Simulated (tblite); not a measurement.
# CH2BF3O (SMILES OC(F)(F)BF): GFN2-xTB

What is the vertical singlet–triplet gap of CH2BF3O at GFN2-xTB? 

The results are computed with tblite 0.8.0.

31 further runs of the same task are left out: 31 set aside as unsound or not needed.

## 1. The molecule

The species is CH2BF3O (8 atoms), meant as a singlet with charge 0. SMILES: `OC(F)(F)BF`. The shape is that of a GFN2-xTB optimisation. This is one conformer, not always the lowest.

Bond lengths: O1–C2 1.343 Å, C2–F3 1.382 Å, C2–F4 1.382 Å, C2–B5 1.631 Å, B5–F6 1.294 Å, O1–H7 0.971 Å, B5–H8 1.168 Å. Angles: O1–C2–F3 110.1°, O1–C2–F4 109.6°, O1–C2–B5 112.0°, F3–C2–F4 101.9°, F3–C2–B5 111.0°, F4–C2–B5 111.7°, C2–B5–F6 117.2°, C2–O1–H7 110.8°, C2–B5–H8 122.6°, F6–B5–H8 120.1°.

## 2. Energy and forces at GFN2-xTB

File geom.xyz:

```xyz
8

O     -1.269300    -0.268150     0.580760
C      0.037040    -0.004390     0.414710
F      0.368180     1.175230     1.055100
F      0.789190    -0.929330     1.113160
B      0.454750     0.047740    -1.161230
F     -0.087030     0.972240    -1.887510
H     -1.500360    -0.285750     1.523450
H      1.207520    -0.707590    -1.638440
```

File job.py:

```python
import json
import numpy as np
from ase.io import read
from tblite.ase import TBLite
from ase.units import kcal, mol as mol_
from ase.units import Debye

system = read("geom.xyz")
start = system.get_positions()

system.calc = TBLite(
    method="GFN2-xTB",
    charge=0,
    multiplicity=1,
    accuracy=0.1,
    spin_polarization=1.0,
)
print(f"E: {system.get_potential_energy() / (kcal / mol_):.6f} kcal/mol")
print(f"Dipole: {np.linalg.norm(system.get_dipole_moment()) / Debye:.4f} D")
for a, q in zip(system, system.get_charges()):
    print(f"{a.symbol}{a.index + 1} {q:+.4f}")
print("Forces (eV/angstrom):")
for a, F in zip(system, system.get_forces()):
    print(f"{a.symbol:<2} {F[0]:11.6f} {F[1]:11.6f} {F[2]:11.6f}")
json.dump(dict(energy=system.get_potential_energy(), forces=system.get_forces().tolist(), dipole=system.get_dipole_moment().tolist(), charges=system.get_charges().tolist(),
               symbols=system.get_chemical_symbols(), start=start.tolist(), final=system.positions.tolist()), open("results.json", "w"))
```

Started as:

```
python job.py
```

Log:

```text
------------------------------------------------------------
  cycle        total energy    energy error   density error
------------------------------------------------------------
      1     -22.42409296501  -2.2505880E+01   2.4107789E-01
      2     -22.68761583705  -2.6352287E-01   1.3214198E-01
      3     -22.69515672226  -7.5408852E-03   6.2072982E-02
      4     -22.69760168912  -2.4449669E-03   1.6563127E-02
      5     -22.70069827061  -3.0965815E-03   7.2821556E-03
      6     -22.70089825698  -1.9998636E-04   3.2677326E-03
      7     -22.70096541991  -6.7162936E-05   1.8449712E-03
      8     -22.70103492150  -6.9501581E-05   1.9541997E-04
      9     -22.70103505532  -1.3382904E-07   1.0314210E-04
     10     -22.70103523215  -1.7682560E-07   1.2004755E-05
     11     -22.70103523191   2.3618796E-10   6.9326549E-06
     12     -22.70103523267  -7.5111828E-10   9.9556182E-07
------------------------------------------------------------

 total:                                   0.011 sec
E: -14245.114676 kcal/mol
Dipole: 1.1472 D
O1 -0.4027
C2 +0.3735
F3 -0.2486
F4 -0.2572
B5 +0.3884
F6 -0.1786
H7 +0.3427
H8 -0.0175
Forces (eV/angstrom):
O     0.000812   -0.000270   -0.004055
C    -0.001284   -0.003380   -0.000688
F     0.000213    0.003617    0.000288
F    -0.000924    0.001402   -0.001467
B    -0.005381    0.005601   -0.002939
F     0.004882   -0.005394    0.006817
H     0.001228   -0.000349    0.002701
H     0.000454   -0.001227   -0.000658
```

Wall time 1.3 s (1 thread of Intel Xeon at 2.50GHz (Skylake/Cascade Lake), shared host).

## 3. The triplet at the same level

geom.xyz is that of step 2.

File calc.py:

```python
# GFN2-xTB energy and gradient
import json
import numpy as np
from tblite.interface import Calculator
from tblite.interface import symbols_to_numbers

symbols = list(map(str, np.loadtxt("geom.xyz", skiprows=2, usecols=0, dtype=str, ndmin=1)))
numbers = np.array(symbols_to_numbers(symbols))
positions = np.loadtxt("geom.xyz", skiprows=2, usecols=(1, 2, 3), ndmin=2) / 0.52917721

xtb = Calculator("GFN2-xTB", numbers, positions, charge=0, uhf=2)
xtb.set("accuracy", 0.1)
xtb.add("spin-polarization", 1.0)
wfn = xtb.singlepoint()

print(f"Energy: {wfn.get('energy') * 27.211386:.8f} eV")
eps = np.atleast_2d(wfn.get("orbital-energies")) * 27.211386
occ = np.atleast_2d(wfn.get("orbital-occupations"))
filled = occ.sum(axis=0) if eps.shape[0] == 1 else occ[0]
homo = np.nonzero(filled > 0.5)[0].max()
print(f"HOMO {eps[0, homo]:.4f} eV")
if homo + 1 < eps.shape[1]:
    print(f"LUMO {eps[0, homo + 1]:.4f} eV, gap {eps[0, homo + 1] - eps[0, homo]:.4f} eV")
mu = wfn.get("dipole") * 2.541746
print(f"dipole: {np.linalg.norm(mu):.4f} D, components " + " ".join(f"{c:.4f}" for c in mu))
q = wfn.get("charges")
g = wfn.get("gradient")
print("atom     charge      dE/dx        dE/dy        dE/dz   (Eh/bohr)")
for i, s in enumerate(symbols):
    print(f"{s:<2}{i + 1:<3} {q[i]:9.4f} {g[i, 0]:12.7f} {g[i, 1]:12.7f} {g[i, 2]:12.7f}")
print(f"gradient norm {np.linalg.norm(g):.6f} Eh/bohr")
out = {k: np.asarray(wfn.get(k)).tolist() for k in ("energy", "gradient", "charges", "dipole", "orbital-energies", "orbital-occupations")}
out.update(symbols=symbols, positions=(positions * 0.529177210903).tolist())
json.dump(out, open("results.json", "w"))
```

Started as:

```
python calc.py
```

Log:

```text
------------------------------------------------------------
  cycle        total energy    energy error   density error
------------------------------------------------------------
      1     -22.24622565068  -2.2328013E+01   2.6805911E-01
      2     -22.47569312965  -2.2946748E-01   1.5273106E-01
      3     -22.51142861366  -3.5735484E-02   8.9539201E-02
      4     -22.53630766620  -2.4879053E-02   1.6517284E-02
      5     -22.53656641177  -2.5874557E-04   7.7959702E-03
      6     -22.53665066354  -8.4251766E-05   2.2691821E-03
      7     -22.53665506873  -4.4051991E-06   9.3411735E-04
      8     -22.53665824685  -3.1781201E-06   3.3026717E-04
      9     -22.53665795015   2.9670246E-07   2.4070408E-04
     10     -22.53665849518  -5.4502828E-07   3.0808741E-05
     11     -22.53665849647  -1.2934294E-09   9.8862022E-06
     12     -22.53665849662  -1.4662049E-10   3.0026730E-06
     13     -22.53665849663  -1.2164492E-11   2.2952582E-06
     14     -22.53665849668  -4.4479975E-11   2.6787212E-07
------------------------------------------------------------

 total:                                   0.010 sec
Energy: -613.25371350 eV
HOMO -7.1136 eV
LUMO -0.3333 eV, gap 6.7803 eV
dipole: 1.4505 D, components -0.3217 -1.3477 0.4292
atom     charge      dE/dx        dE/dy        dE/dz   (Eh/bohr)
O 1     -0.3877   -0.0079993   -0.0033434    0.0035403
C 2      0.4208   -0.0017721    0.0145597   -0.0110662
F 3     -0.2160    0.0012631   -0.0017605    0.0011868
F 4     -0.2316    0.0017576   -0.0036229    0.0060520
B 5      0.1610   -0.0231789    0.0427376   -0.0372047
F 6     -0.1982    0.0313473   -0.0532186    0.0431170
H 7      0.3434    0.0024045   -0.0008999   -0.0010104
H 8      0.1085   -0.0038221    0.0055479   -0.0046147
gradient norm 0.099902 Eh/bohr
```

It took 0.33 s on 1 thread of Intel Xeon at 2.50GHz (Skylake/Cascade Lake), shared host.

## 4. Summary of results

At GFN2-xTB:

```
                                        quantity         value
                           singlet: total energy  -22.70104 Eh
                          singlet: dipole moment        1.15 D
               singlet: largest force on an atom    0.010 eV/Å
                           triplet: total energy  -22.53666 Eh
                          triplet: dipole moment        1.45 D
  triplet: HOMO energy (as the program lists it)      -7.11 eV
  triplet: LUMO energy (as the program lists it)      -0.33 eV
               triplet: largest force on an atom    3.873 eV/Å
vertical energy of the triplet above the singlet      4.473 eV
```

In words: At this shape the triplet lies 4.47 eV (432 kJ/mol) above the singlet. Mulliken charges (singlet) run from -0.40 on O1 to +0.39 on B5.
